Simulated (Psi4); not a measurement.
**GaHOF (SMILES [OH][Ga][F]): UM06-L/def2-TZVP (sweep point 8)**

Aim: the vertical ionisation energy of GaHOF at UM06-L/def2-TZVP (sweep point 8), from 2 runs. The job is set up through a Python script.

The calculation is run with Psi4 1.11.

4 further runs of the same task are left out: 4 set aside as unsound or not needed.

## Step 1: Starting point

GaHOF: 4 atoms, total charge 0, spin state doublet. As SMILES, `[OH][Ga][F]`. Geometry: relaxed at PBE0-D4/def2-TZVP.

Bond lengths: O1–Ga2 1.795 Å, Ga2–F3 1.759 Å, O1–H4 0.961 Å. Angles: O1–Ga2–F3 114.7°, Ga2–O1–H4 113.8°.

## Step 2: The energy at UM06-L/def2-TZVP (sweep point 8)

Input file calc.py:

```python
import psi4

psi4.set_memory('1600 MB')
psi4.set_num_threads(1)
psi4.set_output_file('psi4.out', False)

geom = psi4.geometry("""
0 2
O     -1.75461071     0.11565124    -0.62984572
Ga     1.51631624     0.40496831     0.22185385
F      2.74029185    -2.16940559     1.93318983
H     -2.39692862     1.53502453    -1.56355940
units bohr
symmetry c1
""")

options = {'basis': 'def2-TZVP', 'reference': 'uks', 'puream': True, 'scf_type': 'pk', 'dft_radial_points': 250, 'dft_spherical_points': 1202, 'maxiter': 100}
psi4.set_options(options)

result = psi4.energy("m06-l", molecule=geom)
print(f'm06-l energy: {result:.10f} Eh')
for k, v in sorted(psi4.core.scalar_variables().items()):
    print(f'{k:45s} {v:18.10f}')
```

Launch:

```
$ python calc.py
```

psi4.out:

```text
[...]
  Running in c1 symmetry.
[...]
  Nuclear repulsion =  182.368867515126112
[...]
  Multiplicity = 2
[...]
  Nalpha       = 25
  Nbeta        = 24
[...]
    Number of basis functions: 116
[...]
   @UKS iter   1: -2098.64076147165679   -1.60234e+00   2.82617e-02 ADIIS/DIIS
[...]
   @UKS iter  12: -2100.55131975001041   -1.19476e-08   2.60754e-07 DIIS
[...]
   @S^2 Observed:                7.522366953E-01
[...]
    Orbital Energies [Eh]
    ---------------------
    Alpha Occupied:
       1A   -371.909937     2A    -45.810942     3A    -40.467555
       4A    -40.465186     5A    -40.463501     6A    -24.451757
       7A    -18.982947     8A     -5.507099     9A     -3.748664
      10A     -3.742300    11A     -3.738287    12A     -1.112284
      13A     -0.981379    14A     -0.769862    15A     -0.769717
      16A     -0.766978    17A     -0.761524    18A     -0.760609
      19A     -0.475643    20A     -0.401653    21A     -0.350488
      22A     -0.344265    23A     -0.339099    24A     -0.298918
      25A     -0.211573
    Alpha Virtual:
[...]
  @UKS Final Energy: -2100.55131975001041
   => Energetics <=
    Nuclear Repulsion Energy =            182.3688675151261123
    One-Electron Energy =               -3292.5696170683513628
    Two-Electron Energy =                1104.1825213219499346
    DFT Exchange-Correlation Energy =     -94.5330915187349774
    Empirical Dispersion Energy =           0.0000000000000000
    VV10 Nonlocal Energy =                  0.0000000000000000
    Total Energy =                      -2100.5513197500104070
[...]
 Multipole Moments:
 ------------------------------------------------------------------------------------
     Multipole            Electronic (a.u.)      Nuclear  (a.u.)        Total (a.u.)
 ------------------------------------------------------------------------------------
 L = 1.  Multiply by 2.5417464519 to convert [e a0] to [Debye]
 Dipole X            :          3.5451054           -3.6501635           -0.1050581
 Dipole Y            :          0.9767895            0.1154909            1.0922803
 Dipole Z            :          0.5788283           -1.1780786           -0.5992503
 Magnitude           :                                                    1.2502857
[...]
```

On the terminal:

```text
m06-l energy: -2100.5513197500 Eh
CURRENT ENERGY                                  -2100.5513197500
CURRENT REFERENCE ENERGY                        -2100.5513197500
DD SOLVATION ENERGY                                 0.0000000000
DFT FUNCTIONAL TOTAL ENERGY                     -2100.5513197500
DFT TOTAL ENERGY                                -2100.5513197500
DFT VV10 ENERGY                                     0.0000000000
DFT XC ENERGY                                     -94.5330915187
GRID ELECTRONS ALPHA                               24.9999999922
GRID ELECTRONS BETA                                23.9999999900
GRID ELECTRONS TOTAL                               48.9999999822
NUCLEAR REPULSION ENERGY                          182.3688675151
ONE-ELECTRON ENERGY                             -3292.5696170684
PCM POLARIZATION ENERGY                             0.0000000000
PE ENERGY                                           0.0000000000
SCF ITERATION ENERGY                            -2100.5513197500
SCF ITERATIONS                                     12.0000000000
SCF TOTAL ENERGY                                -2100.5513197500
TWO-ELECTRON ENERGY                              1104.1825213219
XC GRID RADIAL POINTS                             250.0000000000
XC GRID SPHERICAL POINTS                         1202.0000000000
XC GRID TOTAL POINTS                          1141868.0000000000
```

It took 1.7 min on 1 thread of Intel Xeon 6975P-C (Granite Rapids), shared host; peak memory 0.83 GiB.

## Step 3: The singlet cation

Input file job.py:

```python
import psi4

psi4.set_memory(1600000000)
psi4.set_num_threads(1)
psi4.set_output_file('output.dat', False)

molecule = psi4.geometry("""
1 1
O     -1.75461071     0.11565124    -0.62984572
Ga     1.51631624     0.40496831     0.22185385
F      2.74029185    -2.16940559     1.93318983
H     -2.39692862     1.53502453    -1.56355940
units au
symmetry c1
""")

options = {'basis': 'def2-TZVP', 'puream': True, 'scf_type': 'pk', 'dft_radial_points': 250, 'dft_spherical_points': 1202}
psi4.set_options(options)

e = psi4.energy('m06-l', molecule=molecule)
print(f'total energy {e:.8f} hartree = {e * 27.211386:.5f} eV')
for k, v in sorted(psi4.core.scalar_variables().items()):
    print(f'{k:45s} {v:18.10f}')
```

Launch:

```
$ python job.py
```

output.dat:

```text
[...]
  Running in c1 symmetry.
[...]
  Nuclear repulsion =  182.368867515126112
[...]
  Multiplicity = 1
[...]
  Nalpha       = 24
  Nbeta        = 24
[...]
    Number of basis functions: 116
[...]
   @RKS iter   1: -2098.48651631760549   -1.44809e+00   2.75311e-02 DIIS/ADIIS
[...]
   @RKS iter  12: -2100.21525188461737   -2.02240e-08   2.21029e-07 DIIS
[...]
    Orbital Energies [Eh]
    ---------------------
    Doubly Occupied:
       1A   -372.236348     2A    -46.135101     3A    -40.791665
       4A    -40.790304     5A    -40.786572     6A    -24.724986
       7A    -19.265299     8A     -5.829829     9A     -4.069822
      10A     -4.067160    11A     -4.058372    12A     -1.367407
      13A     -1.240390    14A     -1.090527    15A     -1.090217
      16A     -1.084476    17A     -1.078439    18A     -1.076768
      19A     -0.734758    20A     -0.657693    21A     -0.604596
      22A     -0.594503    23A     -0.590074    24A     -0.553195
[...]
  @RKS Final Energy: -2100.21525188461737
   => Energetics <=
    Nuclear Repulsion Energy =            182.3688675151261123
    One-Electron Energy =               -3277.9747232362692557
    Two-Electron Energy =                1089.6033377251483216
    DFT Exchange-Correlation Energy =     -94.2127338886224663
    Empirical Dispersion Energy =           0.0000000000000000
    VV10 Nonlocal Energy =                  0.0000000000000000
    Total Energy =                      -2100.2152518846173734
[...]
 Multipole Moments:
 ------------------------------------------------------------------------------------
     Multipole            Electronic (a.u.)      Nuclear  (a.u.)        Total (a.u.)
 ------------------------------------------------------------------------------------
 L = 1.  Multiply by 2.5417464519 to convert [e a0] to [Debye]
 Dipole X            :          3.6783040           -3.6501635            0.0281406
 Dipole Y            :          1.6818467            0.1154909            1.7973376
 Dipole Z            :          0.2536034           -1.1780786           -0.9244751
 Magnitude           :                                                    2.0213531
[...]
```

The script printed:

```text
total energy -2100.21525188 hartree = -57149.76790 eV
CURRENT ENERGY                                  -2100.2152518846
CURRENT REFERENCE ENERGY                        -2100.2152518846
DD SOLVATION ENERGY                                 0.0000000000
DFT FUNCTIONAL TOTAL ENERGY                     -2100.2152518846
DFT TOTAL ENERGY                                -2100.2152518846
DFT VV10 ENERGY                                     0.0000000000
DFT XC ENERGY                                     -94.2127338886
GRID ELECTRONS ALPHA                               23.9999999899
GRID ELECTRONS BETA                                23.9999999899
GRID ELECTRONS TOTAL                               47.9999999799
NUCLEAR REPULSION ENERGY                          182.3688675151
ONE-ELECTRON ENERGY                             -3277.9747232363
PCM POLARIZATION ENERGY                             0.0000000000
PE ENERGY                                           0.0000000000
SCF ITERATION ENERGY                            -2100.2152518846
SCF ITERATIONS                                     12.0000000000
SCF TOTAL ENERGY                                -2100.2152518846
TWO-ELECTRON ENERGY                              1089.6033377251
XC GRID RADIAL POINTS                             250.0000000000
XC GRID SPHERICAL POINTS                         1202.0000000000
XC GRID TOTAL POINTS                          1141868.0000000000
```

It took 68 s on 1 thread of Intel Xeon 6975P-C (Granite Rapids), shared host; peak memory 0.82 GiB.

## Step 4: What came out

Level: UM06-L/def2-TZVP (sweep point 8).

| quantity | value |
| --- | --- |
| doublet GaHOF: total energy | -2100.55132 Eh |
| doublet GaHOF: dipole moment | 3.18 D |
| doublet GaHOF: HOMO energy (highest over α and β) | -5.76 eV |
| doublet GaHOF: LUMO energy (lowest over α and β) | -4.72 eV |
| doublet GaHOF: ⟨S²⟩ | 0.752 |
| singlet cation: total energy | -2100.21525 Eh |
| singlet cation: HOMO energy | -15.05 eV |
| singlet cation: LUMO energy | -12.64 eV |
| singlet cation: HOMO–LUMO gap | 2.41 eV |
| vertical ionisation energy (to the singlet cation) | 9.145 eV |

In words: The vertical ionisation energy comes to 9.14 eV (882 kJ/mol). Only the singlet of the ionised species was computed; a triplet could lie lower.
